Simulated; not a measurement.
# ScH3Br2: from a guess to a relaxed structure, part 2 of 3

The task: take a trial cell of ScH3Br2 to zero force and stress.

DFT PBE, scalar-relativistic, plane waves, PAW.

**4. Another rough relaxation**

The end of the coarse run is made exact in the group found at a tolerance of 0.06 Å and reduced to its primitive cell.

File input.yaml:

```yaml
crystal:
  lattice:
    - [5.0469801712, 0.0, 0.0]
    - [-2.5234900856, 4.3708130407, 0.0]
    - [0.0, 0.0, 3.863839817]
  atoms:
    - { symbol: Sc, position: [0.0, 0.0, 0.0] }
    - { symbol: H, position: [0.5, 0.0, 0.5] }
    - { symbol: H, position: [0.5, 0.5, 0.5] }
    - { symbol: H, position: [0.0, 0.5, 0.5] }
    - { symbol: Br, position: [0.3333333333, 0.6666666667, 0.0] }
    - { symbol: Br, position: [0.6666666667, 0.3333333333, 0.0] }
basis:
  ecutwfc: 420
kpoints:
  mp_grid: { grid: [6, 6, 4] }
hamiltonian:
  xc: pbe
scf:
  occupations: { method: gaussian, width: 0.1 }
  lower_state_search: "off"
output:
  forces: true
  stress: true
  eigenvalues: true
relax:
  adjacent_minimum: "off"
  f_tol: 0.04
  max_steps: 70
  cell: { stress_tol: 0.4 }
```

Run with:

```console
dft run input.yaml --threads 1 --pin off --max-ram 2560MiB --backend cpu --events-out ev --progress --plain --runs-dir out
```

Output:

```text
Warning: RAYON_NUM_THREADS=1 ignored (pool sized by the plan → 1); use --threads N
Engine: dft, x86_64-unknown-linux-gnu
Pseudopotentials: kind: paw
Pseudopotential: Sc, paw, valence charge 11, recommended cutoff 420 eV (normal), Sc.paw
Pseudopotential: H, paw, valence charge 1, recommended cutoff 420 eV (normal), H.paw
Pseudopotential: Br, paw, valence charge 7, recommended cutoff 420 eV (normal), Br.paw
Functional definition: PBE
  parameter kappa = 0.804
  parameter beta = 0.06672455060314922
  exchange = pbe_x(kappa = kappa, mu = beta*pi^2/3)
  correlation = pbe_c(beta = beta)
Crystal: 6 atoms, lattice volume = 85.234 Å³
Basis set: ecut = 420 eV, 1711 PW (Γ), exchange–correlation on 72×72×54 points (8 copies of the dense FFT grid, shifted against one another)
Bands: 20, of which v1, the nominal top of the filled ones, is band 14 counted from 1 (13 counted from 0)
Symmetry: 24 space group operations
Space group: P6/mmm (ITA 191), of the structure as read, at distance tolerance 4.4e-5 Å
k-points: 21 of 144
Non-local potential: Sc, projectors of the file, l = 0: 3, l = 1: 2, l = 2: 3, l = 3: 1
Non-local potential: H, projectors of the file, l = 0: 2, l = 1: 1
Non-local potential: Br, projectors of the file, l = 0: 2, l = 1: 2, l = 2: 2
PAW form: soft (Blöchl's): semilocal exchange-correlation on the pseudo side does not see the compensation charge
PAW one-centre angular grid: Sc, 590 points (default); XC on 64 Gauss nodes
PAW one-centre angular grid: H, 110 points (default); XC on 64 Gauss nodes
PAW one-centre angular grid: Br, 110 points (default); XC on 64 Gauss nodes
Initial density: superposition of atomic densities (neutral atoms: chi_scale 0, normalization atom), corrected by the library's trained network
Initial wavefunctions: pseudopotential atomic-orbital guess
Functional: x = pbe(κ = 0.804, μ = 0.2195149727645171), c = pbe(β = 0.06672455060314922)
SCF iter   1: F=—  HF=-7745.748458 eV  |F-HF|=—  |Δ(HF+E_count)|=         —  Δρ=7.55e-3  dr2=7.21e-2  ethr=1.77e-3  ⟨swp⟩=6.1  Hψ=2119  notcnv=0
preconditioner: auto → Kerker (q_TF=auto, 2.266 Å⁻¹)  [metal: Δε(μ)=0.021 eV  Ē_g=7.665 eV  σ=0.100 eV  W_gap=0.12  n_scr=20 (ndim 8)  ℏωp=18.0 eV  f_vac=0.000  D(μ)=5.14/eV (n_scr^D=58)]
SCF iter   2: F=—  HF=-7745.740690 eV  |F-HF|=—  |Δ(HF+E_count)|=   7.77e-3  Δρ=3.67e-3  dr2=1.78e-2  ethr=2.58e-4  ⟨swp⟩=1.5  Hψ=599  notcnv=0
SCF iter   3: F=—  HF=-7745.738564 eV  |F-HF|=—  |Δ(HF+E_count)|=   2.13e-3  Δρ=5.19e-4  dr2=3.79e-4  ethr=6.37e-5  ⟨swp⟩=1.2  Hψ=400  notcnv=0  defer=1
SCF iter   4: F=—  HF=-7745.738555 eV  |F-HF|=—  |Δ(HF+E_count)|=   8.52e-6  Δρ=1.38e-4  dr2=2.13e-5  ethr=1.35e-6  ⟨swp⟩=2.1  Hψ=544  notcnv=0  defer=1
SCF iter   5: F=—  HF=-7745.738517 eV  |F-HF|=—  |Δ(HF+E_count)|=   3.87e-5  Δρ=2.94e-5  dr2=1.63e-6  ethr=7.60e-8  ⟨swp⟩=2.4  Hψ=585  notcnv=0  defer=1
SCF iter   6: F=-7745.738517 eV  HF=-7745.738517 eV  |F-HF|=1.52e-8  |Δ(HF+E_count)|=   2.31e-7  Δρ=8.40e-6  dr2=8.75e-8  ethr=3.57e-10  ⟨swp⟩=7.9  Hψ=2327  notcnv=0
SCF 1 converged in 6 iterations: F = -7745.738517 eV  dr2 = 8.75e-8
relax step   1: F+E_penalty+E_count = -7745.73851658 eV  Δ(F+E_penalty+E_count) = +0.000e0 eV  max|allowed force component| = 7.401e-17 eV/Å  Δτ_max = 0.0000 Å  P = -0.255 GPa  Ω = 85.234 Å³  (6 SCF iters, dr2 threshold 1.00e-7 eV, accepted)
Crystal: 6 atoms, lattice volume = 83.548 Å³
Basis set: ecut = 420 eV, 1651 PW (Γ), exchange–correlation on 72×72×54 points (8 copies of the dense FFT grid, shifted against one another)
Initial density: handed on by an earlier stage of this run
Initial wavefunctions: those handed on with the density
iter 1 solved again at ethr=5.02e-4 eV; its pass at ethr=3.10e-3 eV (dr2=1.40e-1 eV) is discarded
SCF iter   1: F=—  HF=-7745.790847 eV  |F-HF|=—  |Δ(HF+E_count)|=         —  Δρ=8.04e-3  dr2=1.41e-1  ethr=5.02e-4  ⟨swp⟩=1.0  Hψ=2338  notcnv=0
preconditioner: auto → Kerker (q_TF=auto, 2.274 Å⁻¹)  [metal: Δε(μ)=0.080 eV  Ē_g=7.753 eV  σ=0.100 eV  W_gap=0.40  n_scr=20 (ndim 8)  ℏωp=18.2 eV  f_vac=0.000  D(μ)=4.59/eV (n_scr^D=44)]
SCF iter   2: F=—  HF=-7745.778396 eV  |F-HF|=—  |Δ(HF+E_count)|=   1.25e-2  Δρ=3.93e-3  dr2=3.85e-2  ethr=5.02e-4  ⟨swp⟩=1.0  Hψ=420  notcnv=0
SCF iter   3: F=—  HF=-7745.773405 eV  |F-HF|=—  |Δ(HF+E_count)|=   4.99e-3  Δρ=6.82e-4  dr2=5.99e-4  ethr=1.37e-4  ⟨swp⟩=1.2  Hψ=424  notcnv=0
SCF iter   4: F=—  HF=-7745.773279 eV  |F-HF|=—  |Δ(HF+E_count)|=   1.25e-4  Δρ=2.02e-4  dr2=5.25e-5  ethr=2.14e-6  ⟨swp⟩=2.3  Hψ=616  notcnv=0
SCF iter   5: F=—  HF=-7745.773272 eV  |F-HF|=—  |Δ(HF+E_count)|=   7.52e-6  Δρ=4.45e-5  dr2=3.59e-6  ethr=1.88e-7  ⟨swp⟩=1.9  Hψ=556  notcnv=0
SCF iter   6: F=-7745.773271 eV  HF=-7745.773271 eV  |F-HF|=1.79e-8  |Δ(HF+E_count)|=   3.62e-7  Δρ=1.23e-5  dr2=1.76e-7  ethr=2.14e-9  ⟨swp⟩=7.1  Hψ=1988  notcnv=0
SCF 2 converged in 6 iterations: F = -7745.773271 eV  dr2 = 1.76e-7
relax step   2: F+E_penalty+E_count = -7745.77327136 eV  Δ(F+E_penalty+E_count) = -3.475e-2 eV  max|allowed force component| = 1.480e-16 eV/Å  Δτ_max = 0.0000 Å  P = -0.086 GPa  Ω = 83.548 Å³  energy of the carried Pulay correction = +6.926e-4 eV  (6 SCF iters, dr2 threshold 6.00e-7 eV, accepted)
Crystal: 6 atoms, lattice volume = 82.052 Å³
Basis set: ecut = 420 eV, 1579 PW (Γ), exchange–correlation on 72×72×54 points (8 copies of the dense FFT grid, shifted against one another)
iter 1 solved again at ethr=3.38e-4 eV; its pass at ethr=3.10e-3 eV (dr2=9.46e-2 eV) is discarded
SCF iter   1: F=—  HF=-7745.783071 eV  |F-HF|=—  |Δ(HF+E_count)|=         —  Δρ=6.60e-3  dr2=9.46e-2  ethr=3.38e-4  ⟨swp⟩=1.0  Hψ=2359  notcnv=0
preconditioner: auto → Kerker (q_TF=auto, 2.281 Å⁻¹)  [metal: Δε(μ)=0.007 eV  Ē_g=7.845 eV  σ=0.100 eV  W_gap=0.04  n_scr=20 (ndim 8)  ℏωp=18.3 eV  f_vac=0.000  D(μ)=4.59/eV (n_scr^D=44)]
SCF iter   2: F=—  HF=-7745.774550 eV  |F-HF|=—  |Δ(HF+E_count)|=   8.52e-3  Δρ=3.30e-3  dr2=2.63e-2  ethr=3.38e-4  ⟨swp⟩=1.0  Hψ=420  notcnv=0
SCF iter   3: F=—  HF=-7745.770873 eV  |F-HF|=—  |Δ(HF+E_count)|=   3.68e-3  Δρ=6.15e-4  dr2=4.85e-4  ethr=9.41e-5  ⟨swp⟩=1.6  Hψ=441  notcnv=0
SCF iter   4: F=—  HF=-7745.770789 eV  |F-HF|=—  |Δ(HF+E_count)|=   8.43e-5  Δρ=1.79e-4  dr2=4.13e-5  ethr=1.73e-6  ⟨swp⟩=2.2  Hψ=584  notcnv=0
SCF iter   5: F=—  HF=-7745.770784 eV  |F-HF|=—  |Δ(HF+E_count)|=   4.49e-6  Δρ=3.40e-5  dr2=1.84e-6  ethr=1.48e-7  ⟨swp⟩=1.8  Hψ=510  notcnv=0
SCF iter   6: F=-7745.770784 eV  HF=-7745.770784 eV  |F-HF|=1.16e-8  |Δ(HF+E_count)|=   6.79e-8  Δρ=9.42e-6  dr2=1.03e-7  ethr=2.14e-9  ⟨swp⟩=7.0  Hψ=1964  notcnv=0
SCF 3 converged in 6 iterations: F = -7745.770784 eV  dr2 = 1.03e-7
relax step   3: F+E_penalty+E_count = -7745.77078410 eV  Δ(F+E_penalty+E_count) = +2.487e-3 eV  max|allowed force component| = 2.005e-16 eV/Å  Δτ_max = 0.0000 Å  P = +0.368 GPa  Ω = 82.052 Å³  energy of the carried Pulay correction = +1.318e-3 eV  (6 SCF iters, dr2 threshold 6.00e-7 eV, rejected (line search))
Crystal: 6 atoms, lattice volume = 83.220 Å³
Basis set: ecut = 420 eV, 1615 PW (Γ), exchange–correlation on 72×72×54 points (8 copies of the dense FFT grid, shifted against one another)
iter 1 solved again at ethr=1.41e-4 eV; its pass at ethr=3.10e-3 eV (dr2=3.95e-2 eV) is discarded
SCF iter   1: F=—  HF=-7745.783146 eV  |F-HF|=—  |Δ(HF+E_count)|=         —  Δρ=4.18e-3  dr2=3.95e-2  ethr=1.41e-4  ⟨swp⟩=1.0  Hψ=2472  notcnv=0
preconditioner: auto → Kerker (q_TF=auto, 2.275 Å⁻¹)  [metal: Δε(μ)=0.037 eV  Ē_g=7.904 eV  σ=0.100 eV  W_gap=0.20  n_scr=20 (ndim 8)  ℏωp=18.2 eV  f_vac=0.000  D(μ)=4.40/eV (n_scr^D=44)]
SCF iter   2: F=—  HF=-7745.779486 eV  |F-HF|=—  |Δ(HF+E_count)|=   3.66e-3  Δρ=2.00e-3  dr2=1.02e-2  ethr=1.41e-4  ⟨swp⟩=1.0  Hψ=420  notcnv=0
SCF iter   3: F=—  HF=-7745.778130 eV  |F-HF|=—  |Δ(HF+E_count)|=   1.36e-3  Δρ=3.97e-4  dr2=1.87e-4  ethr=3.66e-5  ⟨swp⟩=1.3  Hψ=427  notcnv=0
SCF iter   4: F=—  HF=-7745.778089 eV  |F-HF|=—  |Δ(HF+E_count)|=   4.11e-5  Δρ=9.60e-5  dr2=1.26e-5  ethr=6.66e-7  ⟨swp⟩=2.4  Hψ=596  notcnv=0
SCF iter   5: F=—  HF=-7745.778068 eV  |F-HF|=—  |Δ(HF+E_count)|=   2.17e-5  Δρ=2.04e-5  dr2=5.32e-7  ethr=4.51e-8  ⟨swp⟩=2.4  Hψ=609  notcnv=0
SCF iter   6: F=—  HF=-7745.778071 eV  |F-HF|=—  |Δ(HF+E_count)|=   3.64e-6  Δρ=5.49e-6  dr2=3.84e-8  ethr=1.90e-9  ⟨swp⟩=2.3  Hψ=631  notcnv=0
SCF iter   7: F=-7745.778071 eV  HF=-7745.778071 eV  |F-HF|=1.04e-10  |Δ(HF+E_count)|=   6.55e-9  Δρ=9.93e-7  dr2=7.57e-10  ethr=1.37e-11  ⟨swp⟩=5.2  Hψ=1550  notcnv=0
SCF 4 converged in 7 iterations: F = -7745.778071 eV  dr2 = 7.57e-10
relax step   4: F+E_penalty+E_count = -7745.77807128 eV  Δ(F+E_penalty+E_count) = -4.800e-3 eV  max|allowed force component| = 4.441e-16 eV/Å  Δτ_max = 0.0000 Å  P = -0.124 GPa  Ω = 83.220 Å³  energy of the carried Pulay correction = +8.223e-4 eV  (7 SCF iters, accepted)
Basis set: ecut = 420 eV, 1615 PW (Γ), exchange–correlation on 72×72×50 points (8 copies of the dense FFT grid, shifted against one another)
Initial wavefunctions: pseudopotential atomic-orbital guess (no wavefunctions were taken with the density)
iter 1 solved again at ethr=1.30e-7 eV; its pass at ethr=3.10e-3 eV (dr2=3.63e-5 eV) is discarded
SCF iter   1: F=—  HF=-7745.777440 eV  |F-HF|=—  |Δ(HF+E_count)|=         —  Δρ=8.17e-5  dr2=5.16e-7  ethr=1.30e-7  ⟨swp⟩=4.0  Hψ=3487  notcnv=0
preconditioner: auto → Kerker (q_TF=auto, 2.275 Å⁻¹)  [metal: Δε(μ)=0.020 eV  Ē_g=7.842 eV  σ=0.100 eV  W_gap=0.11  n_scr=20 (ndim 8)  ℏωp=18.2 eV  f_vac=0.000  D(μ)=4.40/eV (n_scr^D=44)]
SCF iter   2: F=—  HF=-7745.777433 eV  |F-HF|=—  |Δ(HF+E_count)|=   7.43e-6  Δρ=4.31e-5  dr2=1.45e-7  ethr=1.84e-9  ⟨swp⟩=2.1  Hψ=650  notcnv=0
iter 3 did not close the SCF: its close was put off for the readings that it lacked (scf_convergence_deferred on its scf_iter line)
SCF iter   3: F=-7745.777436 eV  HF=-7745.777436 eV  |F-HF|=1.24e-9  |Δ(HF+E_count)|=   3.26e-6  Δρ=1.08e-6  dr2=3.17e-10  ethr=5.18e-10  ⟨swp⟩=2.0  Hψ=613  notcnv=0
iter 4 did not close the SCF: its close was put off for the readings that it lacked (scf_convergence_deferred on its scf_iter line)
SCF iter   4: F=-7745.777436 eV  HF=-7745.777436 eV  |F-HF|=1.06e-10  |Δ(HF+E_count)|=   1.19e-9  Δρ=2.71e-7  dr2=2.70e-11  ethr=1.13e-12  ⟨swp⟩=2.1  Hψ=718  notcnv=0
iter 5 did not close the SCF: its close was put off for the readings that it lacked (scf_convergence_deferred on its scf_iter line)
SCF iter   5: F=-7745.777436 eV  HF=-7745.777436 eV  |F-HF|=5.46e-12  |Δ(HF+E_count)|=  1.07e-10  Δρ=7.61e-8  dr2=4.31e-12  ethr=1.00e-12  ⟨swp⟩=1.0  Hψ=420  notcnv=0
iter 6 did not close the SCF: its close was put off for the readings that it lacked (scf_convergence_deferred on its scf_iter line)
SCF iter   6: F=-7745.777436 eV  HF=-7745.777436 eV  |F-HF|=9.09e-13  |Δ(HF+E_count)|=  2.73e-12  Δρ=1.37e-8  dr2=1.23e-13  ethr=1.00e-12  ⟨swp⟩=1.0  Hψ=420  notcnv=0
SCF iter   7: F=-7745.777436 eV  HF=-7745.777436 eV  |F-HF|=1.82e-12  |Δ(HF+E_count)|=  9.09e-13  Δρ=3.96e-9  dr2=1.36e-14  ethr=1.00e-12  ⟨swp⟩=1.4  Hψ=937  notcnv=0
SCF 5 converged in 7 iterations: F = -7745.777436 eV  dr2 = 1.36e-14
relax step   5: F+E_penalty+E_count = -7745.77743610 eV  Δ(F+E_penalty+E_count) = +6.352e-4 eV  max|allowed force component| = 4.441e-16 eV/Å  Δτ_max = 0.0000 Å  P = -0.127 GPa  Ω = 83.220 Å³  stress off target by 2.37e-1 GPa  SCF on the basis re-selected at this cell (its energy is not comparable with the rows above)  (7 SCF iters)
basis re-selected at this cell: Δ(F+E_penalty+E_count) = +6.352e-4 eV, ΔP = -0.003 GPa vs the last step (what re-selecting the basis moved, of the pressure what is left beyond the Pulay correction that the steps carried, after the strain that the cell walked since its last selection, with what the two solves' SCF thresholds leave and, on support functions, any second-order correction that the steps lacked; it is no measure of the basis error at this ecutwfc). The dense FFT grid was sized anew with the basis: this SCF ran on 36×36×25 points, the steps before it on 36×36×27, so part of this shift can come from that change (see relax.cell in the input reference). This SCF's stress stands 2.37e-1 GPa from its target on what of the cell is left free (relax.cell.stress_tol is 4.00e-1 GPa) and its largest allowed force component is 4.44e-16 eV/Å (relax.f_tol is 4.00e-2 eV/Å): within both
SCF converged after 7 iterations
Free energy (F): -7745.777436 eV
Harris-Foulkes:  -7745.777436 eV  (|F-HF|=1.82e-12)
Internal energy: -7745.755419 eV  (E = F + TS)
E sigma→0 (E₀):  -7745.766428 eV
Entropy (-TS):   -0.022017 eV (-3.670 meV/atom)
Fermi energy:    7.434184 eV
--- Per-component energies (eV) ---
  E_band       = -201.214641
  E_kinetic    = 562.053625
  E_local      = -1297.599793  (includes V_loc(G=0)·N_el)
  E_nonlocal   = 227.227217
  E_hartree    = 407.472382
  E_xc         = -656.459622
  E_vxc        = -366.815458  (∫ρ·V_xc dr)
  E_paw        = -5450.400537  (= ΣΔE_a)
  E_vpaw       = -141.022219  (= ΣTr[D̂ρ^β])
  E_aug_tail   = -0.002776  (compensation charges beyond the density's cutoff)
  E_ewald      = -1538.045914
  E_smearing   = -0.022017  (= −TS)
  E_closure    = -0.000000  (closes the sum)
  Σ components = -7745.777436   (vs F -7745.777436, Δ=0.00e0)
--- Forces (eV/Å), atoms counted from 1 ---
  atom   1  Sc    -0.00000000     0.00000000     0.00000000
  atom   2  H      0.00000000     0.00000000     0.00000000
  atom   3  H      0.00000000    -0.00000000     0.00000000
  atom   4  H     -0.00000000    -0.00000000     0.00000000
  atom   5  Br    -0.00000000     0.00000000     0.00000000
  atom   6  Br     0.00000000    -0.00000000    -0.00000000
  max |Σ_I F_I| component: 1.85e-17 eV/Å
--- Stress (GPa, compression-positive) ---
       -0.071676      -0.000000      -0.000000
       -0.000000      -0.071676      -0.000000
       -0.000000      -0.000000      -0.237190
  P = ⅓ Tr σ = -0.1268 GPa (-1.268 kbar)
--- Band table (eV; the first three rows and the last of 21) ---
  k-point 0: bands = ["-43.5157", "-22.1654", "-22.1654", "-21.9514", "-10.1810", "-8.0126", "0.1877", "0.1877", "3.3321", "3.9210", "3.9210", "3.9456", "5.1861", "7.9151", "8.4131", "8.4131", "8.7095", "8.7095", "9.4941", "9.7164"]
  k-point 1: bands = ["-43.5139", "-22.1630", "-22.1630", "-21.9786", "-9.9837", "-7.8989", "0.3921", "0.5905", "0.5905", "4.1317", "4.1317", "4.1350", "6.9509", "6.9509", "7.1509", "8.1261", "8.1261", "8.7306", "9.4580", "9.4580"]
  k-point 2: bands = ["-43.5120", "-22.1605", "-22.1605", "-22.0057", "-9.7640", "-7.7789", "-0.9237", "1.1393", "1.1393", "3.2988", "4.3879", "4.3879", "5.5456", "5.5456", "7.5721", "7.5721", "8.9629", "9.4326", "9.4326", "9.7440"]
  k-point 20: bands = ["-43.5119", "-22.1646", "-22.1646", "-22.0053", "-8.8673", "-8.8673", "0.4319", "0.4319", "0.4735", "3.0865", "3.0865", "4.8784", "5.9854", "7.7538", "7.7538", "8.3738", "8.3738", "9.2060", "9.6140", "9.6140"]
--- Relaxed structure (4 steps of the walk, 3 accepted, 1 SCFs on fresh bases) ---
  F+E_penalty+E_count = -7745.77743610 eV   max|allowed force component| = 4.441e-16 eV/Å   (the final SCF, on the basis selected at the relaxed cell)
  cell:  # Å, volume = 83.2203 Å³
    - [5.109093584854227, 5.889835549146765e-34, 1.177967109829353e-33]
    - [-2.5545467924271135, 4.424604834795867, -2.8238128145416883e-18]
    - [1.1272771210852925e-33, -2.4962770740908004e-18, 3.6813805753066475]
  atoms:
    - { symbol: Sc, position: [-8.125144567359382e-35, -1.2545836404048597e-35, 1.730728256881208e-37] }
    - { symbol: H, position: [0.5, 9.62964972193618e-35, 0.5] }
    - { symbol: H, position: [0.5, 0.5, 0.5] }
    - { symbol: H, position: [1.4104519879716934e-19, 0.5, 0.5] }
    - { symbol: Br, position: [0.33333333333333326, 0.6666666666666667, -9.62964972193618e-35] }
    - { symbol: Br, position: [0.6666666666666667, 0.3333333333333333, 4.81482486096809e-35] }
```

It took 9.4 s on 1 thread of AMD EPYC 7B13 (Zen 3), shared host; peak memory 0.44 GiB.

Step by step:

```csv
step,energy from step 1 (eV/cell),largest force component (eV/Å),pressure (GPa),volume (Å³)
1,0.0000,0.0000,-0.25,85.23
2,-0.0348,0.0000,-0.09,83.55
3,-0.0323,0.0000,0.37,82.05
4,-0.0396,0.0000,-0.12,83.22
5,-0.0389,0.0000,-0.13,83.22
```

Step 1 is the start. Step 5 repeats the geometry before it on a plane-wave basis chosen anew for that cell, so its energy need not be comparable with the rows above. Step 3 was tried and not accepted.

|  | before | after | change |
| --- | --- | --- | --- |
| a (Å) | 5.047 | 5.109 | +1.2 % |
| b (Å) | 5.047 | 5.109 | +1.2 % |
| c (Å) | 3.864 | 3.681 | -4.7 % |
| volume (Å³/atom) | 14.21 | 13.87 | -2.4 % |
| shortest distance (Å) | 2.420 | 2.359 | -2.5 % |
| space group (0.01 Å) | P6/mmm | P6/mmm | same |

Forces and stress were held to the start's 24 operations: a distortion of lower symmetry was not tested.

**5. Coarse relaxation, continued**

The end of the coarse run is made exact in the group found at a tolerance of 0.06 Å and reduced to its primitive cell.

input.yaml, as its differences from that of step 4:

```diff
@@ -2,5 +2,5 @@
   lattice:
-    - [5.0469801712, 0.0, 0.0]
-    - [-2.5234900856, 4.3708130407, 0.0]
-    - [0.0, 0.0, 3.863839817]
+    - [5.1090935849, 0.0, 0.0]
+    - [-2.5545467924, 4.4246048348, 0.0]
+    - [0.0, 0.0, 3.6813805753]
   atoms:
@@ -15,3 +15,3 @@
 kpoints:
-  mp_grid: { grid: [6, 6, 4] }
+  mp_grid: { grid: [6, 6, 6] }
 hamiltonian:
```

Run with:

```console
dft run input.yaml --threads 1 --pin off --max-ram 2560MiB --backend cpu --events-out ev --progress --plain --runs-dir out
```

Output (excerpt; [...] marks lines left out):

```text
[...]
relax step   5: F+E_penalty+E_count = -7745.70700507 eV  Δ(F+E_penalty+E_count) = -1.351e-3 eV  max|allowed force component| = 2.899e-16 eV/Å  Δτ_max = 0.0000 Å  P = -0.064 GPa  Ω = 85.605 Å³  stress off target by 8.45e-2 GPa  SCF on the basis re-selected at this cell (its energy is not [...]
SCF converged after 6 iterations
Free energy (F): -7745.707005 eV
[...]
E sigma→0 (E₀):  -7745.695957 eV
[...]
    - [0.0, 0.0, 3.8644667475090038]
  atoms:
    - { symbol: Sc, position: [-5.1156222022863e-35, -1.0519200861306096e-34, 0.0] }
    - { symbol: H, position: [0.5000000000000001, 4.0389678347315804e-28, 0.5] }
    - { symbol: H, position: [0.5, 0.49999999999999994, 0.5] }
    - { symbol: H, position: [-2.7755575615628914e-17, 0.49999999999999994, 0.5] }
    - { symbol: Br, position: [0.3333333333333333, 0.6666666666666667, 0.0] }
    - { symbol: Br, position: [0.6666666666666666, 0.3333333333333333, 0.0] }
```

It took 11 s on 1 thread of AMD EPYC 7B13 (Zen 3), shared host; peak memory 0.44 GiB.

**6. Spin check on a coarse mesh**

File input.yaml:

```yaml
crystal:
  lattice:
    - [5.057550751, 0.0, 0.0]
    - [-2.5287753755, 4.3799674313, 0.0]
    - [0.0, 0.0, 3.8644667475]
  atoms:
    - { symbol: Sc, position: [0.0, 0.0, 0.0], spin: 1.0 }
    - { symbol: H, position: [0.5, 0.0, 0.5] }
    - { symbol: H, position: [0.5, 0.5, 0.5] }
    - { symbol: H, position: [0.0, 0.5, 0.5] }
    - { symbol: Br, position: [0.3333333333, 0.6666666667, 0.0] }
    - { symbol: Br, position: [0.6666666667, 0.3333333333, 0.0] }
basis:
  ecutwfc: 420
kpoints:
  mp_grid: { grid: [6, 6, 4] }
hamiltonian:
  xc: pbe
scf:
  occupations: { method: gaussian, width: 0.1 }
  lower_state_search: "off"
output:
  forces: true
  stress: true
  eigenvalues: true
  populations: true
magnetization:
  spin_polarized: true
```

Run with:

```console
dft run input.yaml --threads 1 --pin off --max-ram 2560MiB --backend cpu --events-out ev --progress --plain --runs-dir out
```

Output (excerpt; [...] marks lines left out):

```text
[...]
SCF converged after 20 iterations
Magnetization: 0.0001 μB (14.0000 up, 14.0000 down)
Absolute magnetization: 0.0001 μB (∫|ρ↑−ρ↓|, with the PAW one-centre terms)
Spin contamination: 0.0000 ħ² per cell (⟨S²⟩ above its minimum at these occupations)
[...]
--- Löwdin populations: 6 sites ---
  site symbol       q [e]    m [muB]
     0     Sc     10.2766     0.0000
     1      H      1.1633     0.0000
     2      H      1.1633     0.0000
     3      H      1.1633     0.0000
     4     Br      6.9773     0.0000
     5     Br      6.9773     0.0000
  spilling = 0.009959 (of n_electrons = 28.000000)
```

Wall time 8.2 s (1 thread of AMD EPYC 7B13 (Zen 3), shared host); peak memory 0.44 GiB.

Per atom:

| atom | Löwdin electrons |
| --- | --- |
| Sc1 | 10.28 |
| H2 | 1.16 |
| H3 | 1.16 |
| H4 | 1.16 |
| Br5 | 6.98 |
| Br6 | 6.98 |

The Löwdin counts miss 0.28 of the 28 electrons, which the atomic orbitals do not span, so they are no charges.

The same cell is solved with trial moments on Sc. The largest site moment that stays is 0.00 μB and the cell's total 0.00 μB. The workflow keeps spin only above 0.25 μB on a site, so the next run goes without spin.

[end of part 2 of 3]
